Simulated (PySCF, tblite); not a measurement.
# SnBr2: geometry, vibrations, single-point energies

Aim: compute the geometry, vibrations, single-point energies of SnBr2 (`[Br][Sn][Br]`).

Computed with tblite 0.8.0 and PySCF 2.14.0 and routines of our own; the level stands in each step. Atoms count from 0.

4 further runs of the same task are left out: 4 for a known fault of the program.

### 1 The starting structure

3 atoms, charge 0, multiplicity 1; geometry from: start built from the parent or by distance geometry.

### 2 Relaxing the molecule with GFN2-xTB

What the job is given:

```
{"job": {"kind": "relax", "xc": "GFN2-xTB", "basis": "xTB"}, "charge": 0, "multiplicity": 1}
Sn     0.021200    -0.013200    -1.091300
Br     1.941700    -0.010400     0.529100
Br    -1.940000     0.018500     0.537100
```

The run is started by

```bash
> OMP_NUM_THREADS=1 python redox_run.py task.json out
```

One launch serves the whole session: the jobs run in the order shown.

The log of the run:

```text
step      E/eV     max force
  0    -284.10107    0.316
  1    -284.10348    0.222
  2    -284.10590    0.022
  3    -284.10592    0.014
  4    -284.10593    0.015
  5    -284.10597    0.022
  6    -284.10601    0.024
  7    -284.10605    0.019
  8    -284.10607    0.011
  9    -284.10607    0.006
```

The steps of the relaxation:

```
step  energy from step 0 (eV)  largest force (eV/Å)
   0                   0.0000                0.3158
   1                  -0.0024                0.2221
   2                  -0.0048                0.0221
   3                  -0.0049                0.0143
   4                  -0.0049                0.0149
   5                  -0.0049                0.0220
   6                  -0.0049                0.0240
   7                  -0.0050                0.0191
   8                  -0.0050                0.0114
   9                  -0.0050                0.0063
```

Close pairs (by a distance rule), those that changed most:

| bond | before (Å) | after (Å) | change (Å) |
| --- | --- | --- | --- |
| Sn0–Br1 | 2.513 | 2.545 | +0.032 |
| Sn0–Br2 | 2.549 | 2.544 | -0.005 |

The final coordinates are the input of the step that follows.

### 3 Harmonic vibrations with GFN2-xTB

What the job is given:

```
{"job": {"kind": "ir", "xc": "GFN2-xTB", "basis": "xTB"}, "charge": 0, "multiplicity": 1}
Sn     0.008250    -0.013090    -1.094073
Br     1.962207    -0.010506     0.535958
Br    -1.947485     0.018521     0.533009
```

The log of the run:

```text
mode    cm-1     km/mol
  1      73.1      6.55
  2     230.3      6.18
  3     235.9     13.19
ZPE 3.226  H(298)-E 17.890  G(298)-E -79.714 kJ/mol  S 327.37 J/(mol K)
```

The strongest bands and the atoms that carry them (share of the mass-weighted mode):

```
cm⁻¹  km/mol                         atoms
  73     6.5  Br2 41 %, Br1 41 %, Sn0 18 %
 230     6.2  Sn0 44 %, Br1 29 %, Br2 27 %
 236    13.2  Sn0 39 %, Br2 31 %, Br1 30 %
```

### 4 Optimising the geometry at BP86-D3(BJ)/def2-SVP

What the job is given:

```
{"job": {"xc": "BP86", "basis": "def2-SVP", "d3": "d3bj", "grid": 1, "kind": "geom"}, "charge": 0, "multiplicity": 1}
Sn     0.008250    -0.013090    -1.094073
Br     1.962207    -0.010506     0.535958
Br    -1.947485     0.018521     0.533009
```

The log of the run:

```text
step   0  E = -5362.77948496  max force = 0.006200
step   1  E = -5362.77951417  max force = 0.000811
step   2  E = -5362.77932598  max force = 0.001680
step   3  E = -5362.77942994  max force = 0.000708
step   4  E = -5362.77947292  max force = 0.000783
step   5  E = -5362.77950177  max force = 0.000806
step   6  E = -5362.77950763  max force = 0.000809
step   7  E = -5362.77951102  max force = 0.000810
step   8  E = -5362.77951262  max force = 0.000810
step   9  E = -5362.77951183  max force = 0.000810
step  10  E = -5362.77951104  max force = 0.000810
step  11  E = -5362.77951026  max force = 0.000810
step  12  E = -5362.77950947  max force = 0.000809
step  13  E = -5362.77950867  max force = 0.000809
step  14  E = -5362.77950788  max force = 0.000809
step  15  E = -5362.77950707  max force = 0.000808
step  16  E = -5362.77950627  max force = 0.000808
step  17  E = -5362.77950547  max force = 0.000808
step  18  E = -5362.77950465  max force = 0.000807
step  19  E = -5362.77950383  max force = 0.000807
step  20  E = -5362.77950302  max force = 0.000807
step  21  E = -5362.77950219  max force = 0.000806
step  22  E = -5362.77950137  max force = 0.000806
step  23  E = -5362.77950055  max force = 0.000805
step  24  E = -5362.77949970  max force = 0.000805
step  25  E = -5362.77949887  max force = 0.000804
step  26  E = -5362.77949805  max force = 0.000804
step  27  E = -5362.77949718  max force = 0.000804
step  28  E = -5362.77949634  max force = 0.000803
step  29  E = -5362.77949550  max force = 0.000803
step  30  E = -5362.77949463  max force = 0.000802
step  31  E = -5362.77949379  max force = 0.000802
step  32  E = -5362.77949291  max force = 0.000801
step  33  E = -5362.77949205  max force = 0.000801
step  34  E = -5362.77949119  max force = 0.000800
step  35  E = -5362.77949032  max force = 0.000800
step  36  E = -5362.77948947  max force = 0.000799
step  37  E = -5362.77948858  max force = 0.000798
step  38  E = -5362.77948770  max force = 0.000798
step  39  E = -5362.77948684  max force = 0.000797
step  40  E = -5362.77948638  max force = 0.000797
step  41  E = -5362.77948550  max force = 0.000796
step  42  E = -5362.77948462  max force = 0.000796
step  43  E = -5362.77948371  max force = 0.000795
step  44  E = -5362.77948281  max force = 0.000794
step  45  E = -5362.77948189  max force = 0.000794
optimisation not converged
```

Run time: 2.5 min. Hardware: 1 thread of Arm Neoverse V1, shared host.

The steps of the relaxation: (not every step is listed) (the energy doesn't fall at every step)

```
step  energy from step 0 (eV)  largest force component (eV/Å)
   0                   0.0000                          0.3188
   1                  -0.0008                          0.0417
   2                   0.0043                          0.0864
   3                   0.0015                          0.0364
   4                   0.0003                          0.0403
   5                  -0.0005                          0.0414
   6                  -0.0006                          0.0416
   7                  -0.0007                          0.0417
   8                  -0.0008                          0.0417
  11                  -0.0007                          0.0417
  14                  -0.0006                          0.0416
  17                  -0.0006                          0.0415
  20                  -0.0005                          0.0415
  23                  -0.0004                          0.0414
  26                  -0.0004                          0.0413
  29                  -0.0003                          0.0413
  32                  -0.0002                          0.0412
  35                  -0.0001                          0.0411
  38                  -0.0001                          0.0410
  40                   0.0000                          0.0410
  41                   0.0000                          0.0409
  42                   0.0000                          0.0409
  43                   0.0000                          0.0409
  44                   0.0001                          0.0408
  45                   0.0001                          0.0408
```

Close pairs (by a distance rule), those that changed most:

```
   bond  before (Å)  after (Å)  change (Å)
Sn0–Br2       2.544      2.557      +0.013
Sn0–Br1       2.545      2.557      +0.013
```

The final coordinates are the input of the step that follows.

The optimisation stopped before it met its thresholds, so this geometry is not quite a stationary point, and what follows inherits that.

| at the end point | value |
| --- | --- |
| point group (found at 0.08 Å tolerance) | C2v |
| rotational constants (GHz, main isotopes) | 2.582, 0.873, 0.652 |
| dipole moment (D) | 3.00 |

### 5 Single point (SnBr₂): B3LYP-D3(BJ)/ma-def2-SVP

Geometry: BP86-D3(BJ)/def2-SVP.

What the job is given:

```
{"job": {"kind": "sp", "xc": "B3LYP", "basis": "ma-def2-SVP", "d3": "d3bj", "grid": 2}, "charge": 0, "multiplicity": 1}
Sn     0.009988    -0.002902    -1.138355
Br     1.920634     0.057857     0.560073
Br    -1.907660    -0.059998     0.552621
```

The log of the run:

```text
coarse grid: 22696 points
cycle   1  E = -5359.2147606763  dE = -2.179e+01  |g| = 3.136e+00  |ddm| = 8.453e+00
cycle   2  E = -5302.6278738345  dE =  5.659e+01  |g| = 7.318e+00  |ddm| = 2.486e+01
cycle   3  E = -5361.2184483002  dE = -5.859e+01  |g| = 1.877e+00  |ddm| = 2.457e+01
cycle   4  E = -5361.3040899451  dE = -8.564e-02  |g| = 1.726e+00  |ddm| = 2.824e+00
cycle   5  E = -5362.1404638453  dE = -8.364e-01  |g| = 5.998e-01  |ddm| = 1.593e+00
cycle   6  E = -5362.2236990045  dE = -8.324e-02  |g| = 2.449e-01  |ddm| = 9.138e-01
cycle   7  E = -5362.2434150450  dE = -1.972e-02  |g| = 1.024e-01  |ddm| = 4.318e-01
cycle   8  E = -5362.2460881153  dE = -2.673e-03  |g| = 3.990e-02  |ddm| = 2.225e-01
cycle   9  E = -5362.2465544017  dE = -4.663e-04  |g| = 8.386e-03  |ddm| = 5.725e-02
cycle  10  E = -5362.2465794556  dE = -2.505e-05  |g| = 7.764e-04  |ddm| = 2.070e-02
cycle  11  E = -5362.2465797173  dE = -2.618e-07  |g| = 9.919e-05  |ddm| = 1.566e-03
final grid: 40192 points
cycle  12  E = -5362.2464589048  dE = -1.804e-07  |g| = 1.616e-04  |ddm| = 1.126e-03
cycle  13  E = -5362.2464588925  dE =  1.224e-08  |g| = 2.518e-04  |ddm| = 6.062e-04
cycle  14  E = -5362.2464589127  dE = -2.020e-08  |g| = 1.506e-05  |ddm| = 3.838e-04
cycle  15  E = -5362.2464589128  dE = -5.639e-11  |g| = 7.658e-06  |ddm| = 3.172e-05
converged SCF energy = -5362.2464589128
```

Run time: 3 s. Hardware: 1 thread of Arm Neoverse V1, shared host.

### 6 Single point (SnBr2+ (doublet)): B3LYP-D3(BJ)/ma-def2-SVP

Geometry: BP86-D3(BJ)/def2-SVP, that of another charge or spin state.

What the job is given:

```
{"job": {"kind": "sp", "xc": "B3LYP", "basis": "ma-def2-SVP", "d3": "d3bj", "grid": 2}, "charge": 1, "multiplicity": 2}
Sn     0.009988    -0.002902    -1.138355
Br     1.920634     0.057857     0.560073
Br    -1.907660    -0.059998     0.552621
```

The log of the run:

```text
final grid: 40192 points
cycle   1  E = -5361.8863587603  dE = -3.292e-10  |g| = 2.382e-05  |ddm| = 9.535e-05
converged SCF energy = -5361.8863587603
```

Wall time 23 s (1 thread of Arm Neoverse V1, shared host).

### 7 Geometry optimisation with GFN2-xTB

This step treats SnBr₂+ (doublet), labelled `[Br][Sn]=[Br+]` (the label fixes atoms and charge, not where charge and spin sit).

What the job is given:

```
{"job": {"kind": "relax", "xc": "GFN2-xTB", "basis": "xTB"}, "charge": 1, "multiplicity": 2}
Sn     0.026200    -0.009000    -1.143600
Br     1.909900     0.066500     0.537100
Br    -1.890200    -0.067600     0.555800
```

The log of the run:

```text
step      E/eV     max force
  0    -269.49604    0.888
  1    -269.51891    0.698
  2    -269.55838    0.069
  3    -269.55880    0.019
  4    -269.55881    0.015
  5    -269.55883    0.017
  6    -269.55887    0.023
  7    -269.55892    0.027
  8    -269.55897    0.027
  9    -269.55901    0.027
 10    -269.55906    0.031
 11    -269.55914    0.034
 12    -269.55923    0.027
 13    -269.55930    0.015
 14    -269.55932    0.004
```

Along the way:

```csv
step,energy from step 0 (eV),largest force (eV/Å)
0,0.0000,0.8885
1,-0.0229,0.6981
2,-0.0623,0.0691
3,-0.0628,0.0191
4,-0.0628,0.0152
5,-0.0628,0.0175
6,-0.0628,0.0232
7,-0.0629,0.0269
8,-0.0629,0.0275
9,-0.0630,0.0272
10,-0.0630,0.0314
11,-0.0631,0.0339
12,-0.0632,0.0272
13,-0.0633,0.0150
14,-0.0633,0.0042
```

Distances of close pairs at the start and the end, largest changes first:

```
   bond  before (Å)  after (Å)  change (Å)
Sn0–Br1       2.526      2.635      +0.110
Sn0–Br2       2.562      2.636      +0.074
```

The final coordinates are the input of the step that follows.

### 8 Infrared spectrum with GFN2-xTB

What the job is given:

```
{"job": {"kind": "ir", "xc": "GFN2-xTB", "basis": "xTB"}, "charge": 1, "multiplicity": 2}
Sn     0.013558    -0.009680    -1.183390
Br     1.985971     0.069335     0.562692
Br    -1.953605    -0.069774     0.569930
```

The log of the run:

```text
mode    cm-1     km/mol
  1      35.7      3.72
  2     143.9     40.13
  3     186.8      4.28
ZPE 2.192  H(298)-E 17.623  G(298)-E -84.171 kJ/mol  S 341.42 J/(mol K)
```

Which atoms move in the most intense modes:

| cm⁻¹ | km/mol | atoms |
| --- | --- | --- |
| 36 | 3.7 | Br1 39 %, Br2 39 %, Sn0 21 % |
| 144 | 40.1 | Sn0 42 %, Br2 29 %, Br1 29 % |
| 187 | 4.3 | Sn0 35 %, Br1 32 %, Br2 32 % |

[end of part 1 of 2]
